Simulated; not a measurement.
# AlHIO radical: geometry optimisation

Aim: relax AlHIO radical at this level.

The runs use an electronic-structure code; UKS B3LYP-D4/def2-TZVP.

## (1) Starting geometry

SMILES `[O][AlH][I]`, 4 atoms, charge 0, spin multiplicity 2.

Atoms are counted from 1 here; the program's logs count them from 0.

Bond lengths: O1–Al2 1.719 Å, Al2–I3 2.501 Å, Al2–H4 1.583 Å. Angles: O1–Al2–I3 100.9°, O1–Al2–H4 132.1°, I3–Al2–H4 127.0°.

As a file:

```xyz
4
charge 0, multiplicity 2
O    -1.32488   -1.01353    0.34652
Al   -0.21001    0.20037   -0.14293
I     1.93561   -0.75280    0.71758
H    -0.40072    1.56596   -0.92117
```

## (2) Relaxation

input.yaml reads:

```yaml
crystal:
  periodic: [false, false, false]
  atoms:
    - { symbol: O, position_ang: [-1.324882, -1.013533, 0.346524] }
    - { symbol: Al, position_ang: [-0.210012, 0.200374, -0.142926] }
    - { symbol: I, position_ang: [1.935605, -0.752798, 0.71758] }
    - { symbol: H, position_ang: [-0.400721, 1.565957, -0.921168] }
magnetization:
  spin_polarized: true
  initial_magnetization: 1
basis:
  gaussian: { orbitals: def2-TZVP }
hamiltonian:
  xc: { name: B3LYP }
  dispersion: d4
output:
  forces: true
relax:
  f_tol: 0.003
  max_steps: 120
```

The run is started by

```bash
$ dft run input.yaml --threads 1 --pin off --max-ram 2048MiB --backend cpu --events-out ev --progress --plain --runs-dir out
```

Output, shortened:

```text
Warning: RAYON_NUM_THREADS=1 ignored (pool sized by the plan → 1); use --threads N
[...]
Functional definition: B3LYP
[...]
865 factors; their error is unknown
[...]
mean field -16766.02735770 eV, -616.1401409738 hartree, gradient 2.0e-6 eV, S^2 0.755550; 4 other end points of the search recorded, 0 dependent functions left out
[...]
reference -16766.02757733 eV, -616.1401490451 hartree; 24, 23 occupied and 100, 101 virtual orbitals, 865 factors
relax step   1: F+E_penalty+E_count = -16766.16849127 eV  Δ(F+E_penalty+E_count) = +0.000e0 eV  max|allowed force component| = 2.920e-1 eV/Å  Δτ_max = 0.0000 Å  (118 SCF iters, accepted)
[...]
relax step   5: F+E_penalty+E_count = -16766.20425526 eV  Δ(F+E_penalty+E_count) = -4.365e-6 eV  max|allowed force component| = 4.259e-3 eV/Å  Δτ_max = 0.0013 Å  (56 SCF iters, accepted)
[...]
relax step   6: F+E_penalty+E_count = -16766.20425630 eV  Δ(F+E_penalty+E_count) = -1.045e-6 eV  max|allowed force component| = 4.529e-4 eV/Å  Δτ_max = 0.0004 Å  (57 SCF iters, accepted)
865 factors; their error is unknown
[...]
mean field -16766.06658235 eV, -616.1415824534 hartree, gradient 2.0e-5 eV, S^2 0.754400; 5 other end points of the search recorded, 0 dependent functions left out
[...]
reference -16766.06680370 eV, -616.1415905877 hartree; 24, 23 occupied and 100, 101 virtual orbitals, 865 factors
Total energy: -16766.20447765 eV, -616.1466500120 hartree
Atom 0 at    -1.444657    -0.931396     0.282580 Å, force    -0.000013     0.000052     0.000171 eV/Å
Atom 1 at    -0.157624     0.147116    -0.105309 Å, force     0.000103    -0.000253    -0.000453 eV/Å
Atom 2 at     2.019440    -0.696592     0.699956 Å, force    -0.000054     0.000053     0.000112 eV/Å
Atom 3 at    -0.417170     1.480872    -0.877217 Å, force    -0.000036     0.000148     0.000170 eV/Å
Dipole moment:     0.164023     0.274171    -0.124212 e Å
```

Wall time 3 min (1 thread of Arm Neoverse N1, shared host); peak memory 0.42 GiB.

Energy and force along the way:

```csv
step,energy from step 1 (eV),largest force component (eV/Å)
1,0.0000,0.2920
2,-0.0296,0.0967
3,-0.0355,0.0720
4,-0.0358,0.0095
5,-0.0358,0.0043
6,-0.0358,0.0005
```

Bonds that changed most:

```csv
bond,before (Å),after (Å),change (Å)
Al2–I3,2.501,2.470,-0.031
Al2–H4,1.583,1.563,-0.021
O1–Al2,1.719,1.723,+0.004
```

## (3) Outcome

| quantity | value |
| --- | --- |
| energy gained | 0.0358 eV |
| root mean square move | 0.114 Å |
| dipole moment | 1.65 D |

Bond lengths: O1–Al2 1.723 Å, Al2–I3 2.470 Å, Al2–H4 1.563 Å. Angles: O1–Al2–I3 111.8°, O1–Al2–H4 121.4°, I3–Al2–H4 126.8°. No frequencies were computed here.
